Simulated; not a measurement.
# NiGeO3: one candidate of a structure search

Aim: relax a trial structure of NiGeO3 and see where it ends.

Program: an electronic-structure code. Level of theory: DFT PBE, scalar-relativistic, plane waves, PAW. These are calculated values, not measurements.

1 further run of the same task is left out (it didn't finish).

## (1) Starting point

The structure is tetragonal, space group P4/mmm (No. 123). Conventional cell: a = 3.540 Å, b = 3.540 Å, c = 3.683 Å, α = 90.00°, β = 90.00°, γ = 90.00°. Around Ni (site symmetry 4/mmm) lie 12 O at 2.50 to 2.55 Å. Ge (site symmetry 4/mmm) has 6 O at 1.77 to 1.84 Å as nearest neighbours. O (site symmetry 4/mmm) is surrounded by 2 Ge at 1.84 Å and 4 Ni at 2.50 Å. O (site symmetry mmm) has 2 Ge at 1.77 Å and 4 Ni at 2.55 Å as nearest neighbours.

Structure file:

```
Ni Ge O
1.0
     3.54033    0.00000    0.00000
     0.00000    3.54033    0.00000
     0.00000    0.00000    3.68273
Ni Ge O
1 1 3
Cartesian
  1.7702 1.7702 1.8414
  0.0000 0.0000 0.0000
  0.0000 0.0000 1.8414
  1.7702 0.0000 0.0000
  0.0000 1.7702 0.0000
```

The cell is invented: species swapped into a database cell of LaCuO3 (P4/mmm, No. 123), with Ni on the La sites and Ge on the Cu sites. Lengths come from tabulated atomic sizes and are only a guess.

## (2) Probe: one point on a coarse mesh

input.yaml

```yaml
crystal:
  lattice:
    - [3.54032596, 0.0, 0.0]
    - [0.0, 3.54032596, 0.0]
    - [0.0, 0.0, 3.68272808]
  atoms:
    - { symbol: Ni, position: [0.5, 0.5, 0.5], spin: 2.0 }
    - { symbol: Ge, position: [0.0, 0.0, 0.0] }
    - { symbol: O, position: [0.0, 0.0, 0.5] }
    - { symbol: O, position: [0.5, 0.0, 0.0] }
    - { symbol: O, position: [0.0, 0.5, 0.0] }
basis:
  ecutwfc: 420
kpoints:
  mp_grid: { grid: [6, 6, 6] }
hamiltonian:
  xc: pbe
scf:
  occupations: { method: gaussian, width: 0.1 }
  lower_state_search: "off"
output:
  forces: true
  stress: true
  eigenvalues: true
  populations: true
magnetization:
  spin_polarized: true
```

Command:

```console
> dft run input.yaml --threads 1 --pin off --max-ram 2560MiB --backend cpu --events-out ev --progress --plain --runs-dir out
```

What it wrote:

```text
[... 48 lines left out ...]
SCF 1 converged in 15 iterations: F = -11831.933281 eV  dr2 = 2.61e-8
SCF converged after 15 iterations
Magnetization: 2.0000 μB (26.0000 up, 24.0000 down)
Absolute magnetization: 2.0596 μB (∫|ρ↑−ρ↓|, with the PAW one-centre terms)
Spin contamination: 0.0035 ħ² per cell (⟨S²⟩ above its minimum at these occupations)
Per-site moments (μB) at R_I (Å): [(1.4656526736111057, 1.0326477537447942), (-0.002926092690217259, 0.73019222925), (0.18314304150865318, 0.7595626665), (0.15633396337943045, 0.73019222925), (0.15633396337943037, 0.73019222925)]
Free energy (F): -11831.933281 eV
Harris-Foulkes:  -11831.933281 eV  (|F-HF|=2.06e-8)
Internal energy: -11831.917259 eV  (E = F + TS)
E sigma→0 (E₀):  -11831.925270 eV
Entropy (-TS):   -0.016022 eV (-3.204 meV/atom)
Fermi energy:    12.105174 eV
--- Per-component energies (eV) ---
  E_band       = -426.340163
  E_kinetic    = 925.878615
  E_local      = -6788.381476  (includes V_loc(G=0)·N_el)
  E_nonlocal   = 1226.054440
  E_hartree    = 2821.676247
  E_xc         = -378.032609
  E_vxc        = -452.189404  (∫ρ·V_xc dr)
  E_paw        = -4145.491074  (= ΣΔE_a)
  E_vpaw       = -981.059283  (= ΣTr[D̂ρ^β])
  E_aug_tail   = 0.008266  (compensation charges beyond the density's cutoff)
  E_ewald      = -5493.629668
  E_smearing   = -0.016022  (= −TS)
  E_closure    = 0.000000  (closes the sum)
  Σ components = -11831.933281   (vs F -11831.933281, Δ=0.00e0)
--- Forces (eV/Å), atoms counted from 1 ---
  atom   1  Ni     0.00000000    -0.00000000    -0.00000000
  atom   2  Ge    -0.00000000     0.00000000     0.00000000
  atom   3  O      0.00000000     0.00000000     0.00000000
  atom   4  O      0.00000000    -0.00000000    -0.00000000
  atom   5  O     -0.00000000    -0.00000000     0.00000000
  max |Σ_I F_I| component: 9.31e-29 eV/Å
--- Stress (GPa, compression-positive) ---
       29.161070       0.000000       0.000000
        0.000000      29.161070       0.000000
        0.000000       0.000000      18.305768
  P = ⅓ Tr σ = 25.5426 GPa (255.426 kbar)
--- Band table (eV; the first three rows and the last of 80) ---
  k-point 0 ↑: bands = ["-91.8369", "-52.2500", "-52.2500", "-52.2164", "-12.7750", "-12.6709", "-12.1107", "-12.1107", "-12.0869", "-9.4893", "-4.7219", "-4.5226", "4.0283", "4.0283", "4.1299", "9.7393", "9.8499", "9.8499", "9.8505", "9.8505", "9.8608", "10.0051", "10.0051", "10.0403", "10.0449", "10.0456", "13.2105", "14.5534", "24.7029", "24.7254", "24.8124", "25.2395"]
  k-point 1 ↑: bands = ["-91.8369", "-52.2499", "-52.2499", "-52.2165", "-12.7742", "-12.6410", "-12.1138", "-12.1138", "-12.0868", "-9.3151", "-5.1667", "-4.5098", "4.1157", "4.1157", "4.4582", "9.1913", "9.2728", "9.3942", "9.3942", "9.7162", "9.7162", "9.7431", "10.0908", "10.4885", "10.4885", "10.6568", "13.8576", "15.4984", "22.6073", "24.3759", "24.3759", "25.1616"]
  k-point 2 ↑: bands = ["-91.8369", "-52.2499", "-52.2499", "-52.2168", "-12.7726", "-12.5827", "-12.1200", "-12.1200", "-12.0865", "-8.8298", "-6.1420", "-4.4838", "4.3042", "4.3042", "5.2461", "7.9150", "8.6129", "9.0705", "9.0705", "9.3566", "9.3566", "9.7507", "10.1856", "10.9501", "10.9501", "11.1196", "15.4802", "17.3513", "20.4373", "23.5902", "23.5902", "25.6057"]
  k-point 39 ↓: bands = ["-90.0906", "-50.5346", "-50.5346", "-50.5342", "-12.4026", "-12.3640", "-12.1469", "-12.1469", "-12.1314", "-6.5748", "-6.5748", "-6.2133", "-0.5993", "6.4636", "6.5864", "6.5864", "9.9066", "10.0072", "11.4245", "11.4863", "11.5891", "11.5891", "11.7271", "11.7271", "11.7334", "11.9107", "14.8725", "20.3754", "21.5235", "21.5235", "23.5290", "23.5290"]
--- Löwdin populations: 5 sites ---
  site symbol       q [e]    m [muB]
     0     Ni     16.8683     1.4378
     1     Ge     12.5223    -0.0199
     2      O      6.7927     0.2191
     3      O      6.7862     0.1885
     4      O      6.7862     0.1885
  spilling = 0.004888 (of n_electrons = 50.000000)
```

Run time: 8 s. Hardware: 1 thread of Intel Xeon Platinum 8375C at 2.90GHz (Ice Lake), shared host; peak memory 0.46 GiB.

Site by site:

```csv
atom,moment in the atom's sphere (μB),Löwdin electrons
Ni1,1.47,16.87
Ge2,0.00,12.52
O3,0.18,6.79
O4,0.16,6.79
O5,0.16,6.79
```

The Löwdin counts miss 0.24 of the 50 electrons, which the atomic orbitals do not span, so they are no charges.

The probe gives pressure 25.5 GPa, largest force 0.00 eV/Å, gap on this mesh none (metal). A cheap, loose relaxation comes first.

## (3) Rough relaxation on the coarse mesh

input.yaml, as its differences from that of step 2:

```diff
@@ -27 +27,6 @@
   spin_polarized: true
+relax:
+  adjacent_minimum: "off"
+  f_tol: 0.04
+  max_steps: 70
+  cell: { stress_tol: 0.4 }
```

Command:

```console
> dft run input.yaml --threads 1 --pin off --max-ram 2560MiB --backend cpu --events-out ev --progress --plain --runs-dir out
```

What it wrote:

```text
Warning: RAYON_NUM_THREADS=1 ignored (pool sized by the plan → 1); use --threads N
Engine: dft, x86_64-unknown-linux-gnu
Pseudopotentials: kind: paw
Pseudopotential: Ni, paw, valence charge 18, recommended cutoff 420 eV (normal), Ni.paw
Pseudopotential: Ge, paw, valence charge 14, recommended cutoff 420 eV (normal), Ge.paw
Pseudopotential: O, paw, valence charge 6, recommended cutoff 420 eV (normal), O.paw
Functional definition: PBE
  parameter kappa = 0.804
  parameter beta = 0.06672455060314922
  exchange = pbe_x(kappa = kappa, mu = beta*pi^2/3)
  correlation = pbe_c(beta = beta)
Crystal: 5 atoms, lattice volume = 46.159 Å³
Basis set: ecut = 420 eV, 921 PW (Γ), exchange–correlation on 48×48×50 points (8 copies of the dense FFT grid, shifted against one another)
Bands: 32, of which v1, the nominal top of the filled ones, is band 25 counted from 1 (24 counted from 0)
Symmetry: 16 space group operations
Space group: P4/mmm (ITA 123), of the structure as read, at distance tolerance 3.6e-5 Å
Magnetic group: BNS 123.339 (UNI 999), of the structure as read, at distance tolerance 3.6e-5 Å
k-points: 40 of 216
Non-local potential: Ni, projectors of the file, l = 0: 3, l = 1: 2, l = 2: 3, l = 3: 1
Non-local potential: Ge, projectors of the file, l = 0: 2, l = 1: 2, l = 2: 3, l = 3: 1
Non-local potential: O, projectors of the file, l = 0: 2, l = 1: 2, l = 2: 1
PAW form: soft (Blöchl's): semilocal exchange-correlation on the pseudo side does not see the compensation charge
PAW one-centre angular grid: Ni, 590 points (default); XC on 64 Gauss nodes
PAW one-centre angular grid: Ge, 590 points (default); XC on 64 Gauss nodes
PAW one-centre angular grid: O, 110 points (default); XC on 64 Gauss nodes
Initial density: superposition of atomic densities (chi_scale 0.1, normalization cell, long waves kept (reshape's long-wave potential 0.03 eV rms))
Starting moments: Σ|m| = 2 μB on 1 of 5 sites
Initial wavefunctions: pseudopotential atomic-orbital guess
Functional: x = pbe(κ = 0.804, μ = 0.2195149727645171), c = pbe(β = 0.06672455060314922)
SCF iter   1: F=—  HF=-11840.471874 eV  |F-HF|=—  |Δ(HF+E_count)|=         —  Δρ=3.26e-1 (↑7.47e-2 ↓3.26e-1)  dr2=5.50e1  dr2_m=7.53e0  M=0.174 μB ∫|m|=0.211 μB  β_m=0.30  ethr=3.10e-3  ⟨swp⟩=4.8  Hψ=8961  notcnv=0  defer=17
preconditioner: auto → Kerker (q_TF=auto, 2.765 Å⁻¹)  [metal: Δε(μ)=0.016 eV  Ē_g=19.037 eV  σ=0.100 eV  W_gap=0.09  n_scr=18 (ndim 8)  ℏωp=35.4 eV  f_vac=0.000  D(μ)=5.72/eV (n_scr^D=80)]
spin=Collinear: Kerker preconditioning applied to the charge; magnetization (m = ρ↑ − ρ↓) channel mixes plain (no charge-response kernel on spin).
SCF iter   2: F=—  HF=-11832.961921 eV  |F-HF|=—  |Δ(HF+E_count)|=    7.51e0  Δρ=7.32e-2 (↑7.32e-2 ↓5.14e-2)  dr2=3.56e0  dr2_m=9.96e-2  M=2.000 μB ∫|m|=2.004 μB  β_m=0.30  ethr=3.10e-3  ⟨swp⟩=3.6  Hψ=6506  notcnv=0  defer=134
SCF iter   3: F=—  HF=-11832.127030 eV  |F-HF|=—  |Δ(HF+E_count)|=   8.35e-1  Δρ=7.04e-2 (↑3.98e-2 ↓7.04e-2)  dr2=1.83e0  dr2_m=9.26e-1  M=1.923 μB ∫|m|=1.930 μB  β_m=0.30  ethr=3.10e-3  ⟨swp⟩=2.2  Hψ=5612  notcnv=0  defer=101
SCF iter   4: F=—  HF=-11831.797353 eV  |F-HF|=—  |Δ(HF+E_count)|=   3.30e-1  Δρ=3.78e-2 (↑3.78e-2 ↓1.29e-2)  dr2=4.03e-1  dr2_m=1.48e-1  M=2.000 μB ∫|m|=2.024 μB  β_m=0.30  ethr=3.10e-3  ⟨swp⟩=2.1  Hψ=4082  notcnv=0  defer=104
Mixer restart at iter 4: flushing history
spin-set hold released at iteration 4 (the charge has settled, or the pull on large starting moments outlasts its swing): the magnetisation degrees of freedom join the quasi-Newton model from the next iteration; the mixer history was flushed
SCF iter   5: F=—  HF=-11831.845540 eV  |F-HF|=—  |Δ(HF+E_count)|=   4.82e-2  Δρ=2.44e-2 (↑2.29e-2 ↓2.44e-2)  dr2=4.07e-2  dr2_m=2.15e-1  M=2.000 μB ∫|m|=2.026 μB  β_m=0.46  ethr=8.07e-4  ⟨swp⟩=2.0  Hψ=3943  notcnv=0  defer=103
SCF iter   6: F=—  HF=-11831.900131 eV  |F-HF|=—  |Δ(HF+E_count)|=   5.46e-2  Δρ=1.62e-2 (↑1.62e-2 ↓7.70e-3)  dr2=7.27e-2  dr2_m=3.16e-2  M=2.000 μB ∫|m|=2.039 μB  β_m=0.63  ethr=8.13e-5  ⟨swp⟩=2.0  Hψ=3382  notcnv=0  defer=103
SCF iter   7: F=—  HF=-11831.931595 eV  |F-HF|=—  |Δ(HF+E_count)|=   3.15e-2  Δρ=3.40e-3 (↑1.07e-3 ↓3.40e-3)  dr2=2.81e-3  dr2_m=9.69e-4  M=2.000 μB ∫|m|=2.057 μB  β_m=0.81  ethr=8.13e-5  ⟨swp⟩=2.1  Hψ=4309  notcnv=0  defer=106
SCF iter   8: F=—  HF=-11831.933394 eV  |F-HF|=—  |Δ(HF+E_count)|=   1.80e-3  Δρ=2.32e-3 (↑6.48e-4 ↓2.32e-3)  dr2=2.99e-3  dr2_m=3.36e-4  M=2.000 μB ∫|m|=2.059 μB  β_m=0.91  ethr=5.63e-6  ⟨swp⟩=2.3  Hψ=4466  notcnv=0  defer=106
SCF iter   9: F=—  HF=-11831.933425 eV  |F-HF|=—  |Δ(HF+E_count)|=   3.13e-5  Δρ=6.19e-4 (↑3.53e-4 ↓6.19e-4)  dr2=1.12e-4  dr2_m=3.39e-5  M=2.000 μB ∫|m|=2.060 μB  β_m=0.78  ethr=5.63e-6  ⟨swp⟩=2.0  Hψ=2891  notcnv=0  defer=106
SCF iter  10: F=—  HF=-11831.933441 eV  |F-HF|=—  |Δ(HF+E_count)|=   1.56e-5  Δρ=1.09e-3 (↑1.06e-4 ↓1.09e-3)  dr2=4.46e-4  dr2_m=1.18e-4  M=2.000 μB ∫|m|=2.061 μB  β_m=0.78  ethr=2.25e-7  ⟨swp⟩=2.0  Hψ=4458  notcnv=0  defer=106
SCF iter  11: F=—  HF=-11831.933442 eV  |F-HF|=—  |Δ(HF+E_count)|=   6.74e-7  Δρ=4.77e-4 (↑5.73e-5 ↓4.77e-4)  dr2=1.04e-4  dr2_m=2.00e-5  M=2.000 μB ∫|m|=2.060 μB  β_m=0.89  ethr=2.25e-7  ⟨swp⟩=2.0  Hψ=2799  notcnv=0  defer=106
SCF iter  12: F=—  HF=-11831.933441 eV  |F-HF|=—  |Δ(HF+E_count)|=   1.05e-6  Δρ=1.62e-4 (↑3.24e-5 ↓1.62e-4)  dr2=6.93e-6  dr2_m=3.42e-6  M=2.000 μB ∫|m|=2.060 μB  β_m=0.94  ethr=2.09e-7  ⟨swp⟩=2.0  Hψ=2776  notcnv=0  defer=106
SCF iter  13: F=—  HF=-11831.933282 eV  |F-HF|=—  |Δ(HF+E_count)|=   1.59e-4  Δρ=1.39e-4 (↑4.23e-5 ↓1.39e-4)  dr2=8.48e-6  dr2_m=1.30e-6  M=2.000 μB ∫|m|=2.060 μB  β_m=0.83  ethr=1.39e-8  ⟨swp⟩=2.1  Hψ=4161  notcnv=0  defer=106
SCF iter  14: F=—  HF=-11831.933281 eV  |F-HF|=—  |Δ(HF+E_count)|=   9.99e-7  Δρ=3.58e-5 (↑5.65e-6 ↓3.58e-5)  dr2=4.20e-7  dr2_m=1.52e-7  M=2.000 μB ∫|m|=2.060 μB  β_m=0.91  ethr=1.39e-8  ⟨swp⟩=2.3  Hψ=3495  notcnv=0  defer=106
SCF iter  15: F=-11831.933281 eV  HF=-11831.933281 eV  |F-HF|=1.89e-8  |Δ(HF+E_count)|=   1.03e-8  Δρ=5.73e-6 (↑3.15e-6 ↓5.73e-6)  dr2=2.40e-8  dr2_m=1.57e-9  M=2.000 μB ∫|m|=2.060 μB  ethr=2.00e-10  ⟨swp⟩=9.3  Hψ=10339  notcnv=0
SCF 1 converged in 15 iterations: F = -11831.933281 eV  dr2 = 2.40e-8
relax step   1: F+E_penalty+E_count = -11831.93328107 eV  Δ(F+E_penalty+E_count) = +0.000e0 eV  max|allowed force component| = 1.526e-28 eV/Å  Δτ_max = 0.0000 Å  P = +25.543 GPa  Ω = 46.159 Å³  (15 SCF iters, dr2 threshold 1.00e-7 eV, accepted)
[... from here on, the SCF cycles and remarks between the steps are left out ...]
relax step   2: F+E_penalty+E_count = -11832.22655880 eV  Δ(F+E_penalty+E_count) = -2.933e-1 eV  max|allowed force component| = 4.883e-29 eV/Å  Δτ_max = 0.0000 Å  P = +9.314 GPa  Ω = 48.945 Å³  energy of the carried Pulay correction = -1.449e-2 eV  (12 SCF iters, dr2 threshold 5.00e-7 eV, accepted)
relax step   3: F+E_penalty+E_count = -11832.28498778 eV  Δ(F+E_penalty+E_count) = -5.843e-2 eV  max|allowed force component| = 4.970e-30 eV/Å  Δτ_max = 0.0000 Å  P = +1.098 GPa  Ω = 50.700 Å³  energy of the carried Pulay correction = -2.314e-2 eV  (9 SCF iters, dr2 threshold 5.00e-7 eV, accepted)
relax step   4: F+E_penalty+E_count = -11832.29058300 eV  Δ(F+E_penalty+E_count) = -5.595e-3 eV  max|allowed force component| = 1.996e-29 eV/Å  Δτ_max = 0.0000 Å  P = +0.333 GPa  Ω = 50.854 Å³  energy of the carried Pulay correction = -2.383e-2 eV  (9 SCF iters, dr2 threshold 5.00e-7 eV, accepted)
relax step   5: F+E_penalty+E_count = -11832.29118896 eV  Δ(F+E_penalty+E_count) = -6.060e-4 eV  max|allowed force component| = 2.083e-29 eV/Å  Δτ_max = 0.0000 Å  P = -0.003 GPa  Ω = 50.925 Å³  energy of the carried Pulay correction = -2.414e-2 eV  (9 SCF iters, dr2 threshold 5.00e-7 eV, accepted)
relax step   6: F+E_penalty+E_count = -11832.33399742 eV  Δ(F+E_penalty+E_count) = -4.281e-2 eV  max|allowed force component| = 5.167e-30 eV/Å  Δτ_max = 0.0000 Å  P = +1.249 GPa  Ω = 50.925 Å³  stress off target by 1.54e0 GPa  SCF on the basis re-selected at this cell (its energy is not comparable with the rows above)  (10 SCF iters)
relax step   7: F+E_penalty+E_count = -11832.33415743 eV  Δ(F+E_penalty+E_count) = -1.600e-4 eV  max|allowed force component| = 9.742e-30 eV/Å  Δτ_max = 0.0000 Å  P = +0.080 GPa  Ω = 51.234 Å³  energy of the carried Pulay correction = -1.541e-3 eV  (9 SCF iters, dr2 threshold 5.00e-7 eV, accepted)
relax step   8: F+E_penalty+E_count = -11832.33628234 eV  Δ(F+E_penalty+E_count) = -2.125e-3 eV  max|allowed force component| = 1.992e-29 eV/Å  Δτ_max = 0.0000 Å  P = +0.092 GPa  Ω = 51.234 Å³  stress off target by 1.27e-1 GPa  SCF on the basis re-selected at this cell (its energy is not comparable with the rows above)  (7 SCF iters)
basis re-selected at this cell: Δ(F+E_penalty+E_count) = -2.125e-3 eV, ΔP = +0.013 GPa vs the last step (what re-selecting the basis moved, of the pressure what is left beyond the Pulay correction that the steps carried, after the strain that the cell walked since its last selection, with what the two solves' SCF thresholds leave and, on support functions, any second-order correction that the steps lacked; it is no measure of the basis error at this ecutwfc). This SCF's stress stands 1.27e-1 GPa from its target on what of the cell is left free (relax.cell.stress_tol is 4.00e-1 GPa) and its largest allowed force component is 1.99e-29 eV/Å (relax.f_tol is 4.00e-2 eV/Å): within both
SCF converged after 7 iterations
Magnetization: 2.0000 μB (26.0000 up, 24.0000 down)
Absolute magnetization: 2.0682 μB (∫|ρ↑−ρ↓|, with the PAW one-centre terms)
Spin contamination: 0.0037 ħ² per cell (⟨S²⟩ above its minimum at these occupations)
Per-site moments (μB) at R_I (Å): [(1.4643413437617607, 1.0831113008151334), (-0.004009246261592362, 0.7658753455861632), (0.1697471526580345, 0.7663484171390825), (0.16924869894204822, 0.7658753455861632), (0.16924869894204855, 0.7658753455861632)]
Free energy (F): -11832.336282 eV
Harris-Foulkes:  -11832.336282 eV  (|F-HF|=2.29e-10)
Internal energy: -11832.319822 eV  (E = F + TS)
E sigma→0 (E₀):  -11832.328052 eV
Entropy (-TS):   -0.016461 eV (-3.292 meV/atom)
Fermi energy:    10.292402 eV
--- Per-component energies (eV) ---
  E_band       = -507.102536
  E_kinetic    = 915.355784
  E_local      = -7072.387123  (includes V_loc(G=0)·N_el)
  E_nonlocal   = 1223.743445
  E_hartree    = 2926.959016
  E_xc         = -374.873305
  E_vxc        = -447.861256  (∫ρ·V_xc dr)
  E_paw        = -4144.166729  (= ΣΔE_a)
  E_vpaw       = -979.882354  (= ΣTr[D̂ρ^β])
  E_aug_tail   = 0.007837  (compensation charges beyond the density's cutoff)
  E_ewald      = -5306.958748
  E_smearing   = -0.016461  (= −TS)
  E_closure    = -0.000000  (closes the sum)
  Σ components = -11832.336282   (vs F -11832.336282, Δ=0.00e0)
--- Forces (eV/Å), atoms counted from 1 ---
  atom   1  Ni     0.00000000     0.00000000     0.00000000
  atom   2  Ge     0.00000000    -0.00000000     0.00000000
  atom   3  O     -0.00000000     0.00000000     0.00000000
  atom   4  O      0.00000000     0.00000000     0.00000000
  atom   5  O     -0.00000000    -0.00000000     0.00000000
  max |Σ_I F_I| component: 2.66e-29 eV/Å
--- Stress (GPa, compression-positive) ---
        0.127248      -0.000000       0.000000
       -0.000000       0.127248       0.000000
        0.000000       0.000000       0.022612
  P = ⅓ Tr σ = 0.0924 GPa (0.924 kbar)
--- Band table (eV; the first three rows and the last of 80) ---
  k-point 0 ↑: bands = ["-93.5801", "-53.9816", "-53.9816", "-53.9806", "-14.5378", "-14.5366", "-14.1348", "-14.1348", "-14.1345", "-10.3179", "-6.3524", "-6.3505", "3.0009", "3.0009", "3.0032", "8.0688", "8.0709", "8.0709", "8.3851", "8.3852", "8.3885", "8.3892", "8.3892", "8.4015", "8.4015", "8.4029", "10.9598", "11.5510", "22.3224", "22.3301", "22.3301", "22.5724"]
[... 3 lines left out ...]
--- Relaxed structure (6 steps of the walk, 6 accepted, 2 SCFs on fresh bases) ---
  F+E_penalty+E_count = -11832.33628234 eV   max|allowed force component| = 1.992e-29 eV/Å   (the final SCF, on the basis selected at the relaxed cell)
  cell:  # Å, volume = 51.2343 Å³
    - [3.7133350089026096, -1.710701333337548e-33, 4.656910761280894e-33]
    - [-5.702337777791827e-34, 3.7133350089026096, -5.702337777791827e-34]
    - [5.239672531604739e-33, -5.931702248094342e-34, 3.7156286891591876]
  atoms:
    - { symbol: Ni, position: [0.5, 0.5, 0.5] }
    - { symbol: Ge, position: [-2.9239887987832034e-35, -5.303979681513718e-34, -1.4199666864467662e-34] }
    - { symbol: O, position: [-3.454386766934576e-34, -9.927961967961575e-34, 0.5] }
    - { symbol: O, position: [0.5, 5.371979421020304e-34, 7.168268022934405e-35] }
    - { symbol: O, position: [1.339594868279747e-34, 0.5, -1.8183172890321778e-34] }
--- Löwdin populations: 5 sites ---
  site symbol       q [e]    m [muB]
     0     Ni     16.8755     1.4375
     1     Ge     12.5653    -0.0226
     2      O      6.7735     0.2003
     3      O      6.7734     0.1997
     4      O      6.7734     0.1997
  spilling = 0.004775 (of n_electrons = 50.000000)
```

It took 54 s on 1 thread of Intel Xeon Platinum 8375C at 2.90GHz (Ice Lake), shared host; peak memory 0.47 GiB.

Relaxation path:

```
step  E - E(step 1) (eV/cell)  largest force component (eV/Å)  pressure (GPa)  volume (Å³)
   1                   0.0000                          0.0000           25.54        46.16
   2                  -0.2933                          0.0000            9.31        48.95
   3                  -0.3517                          0.0000            1.10        50.70
   4                  -0.3573                          0.0000            0.33        50.85
   5                  -0.3579                          0.0000            0.00        50.93
   6                  -0.4007                          0.0000            1.25        50.93
   7                  -0.4009                          0.0000            0.08        51.23
   8                  -0.4030                          0.0000            0.09        51.23
```

Step 1 is the start. Steps 6, 8 each repeat the geometry before them on a plane-wave basis chosen anew, so the energy can jump there without any move.

|  | before | after | change |
| --- | --- | --- | --- |
| a (Å) | 3.540 | 3.713 | +4.9 % |
| b (Å) | 3.540 | 3.713 | +4.9 % |
| c (Å) | 3.683 | 3.716 | +0.9 % |
| volume (Å³/atom) | 9.23 | 10.25 | +11.0 % |
| shortest distance (Å) | 1.770 | 1.857 | +4.9 % |
| space group (0.01 Å) | P4/mmm | Pm-3m | changed |

Forces and stress were held to the start's 16 operations: a distortion of lower symmetry was not tested.

Site by site:

| atom | moment in the atom's sphere (μB) | Löwdin electrons |
| --- | --- | --- |
| Ni1 | 1.46 | 16.88 |
| Ge2 | 0.00 | 12.57 |
| O3 | 0.17 | 6.77 |
| O4 | 0.17 | 6.77 |
| O5 | 0.17 | 6.77 |

The Löwdin counts miss 0.24 of the 50 electrons, which the atomic orbitals do not span, so they are no charges.

(Part 1 of 2 ends here.)
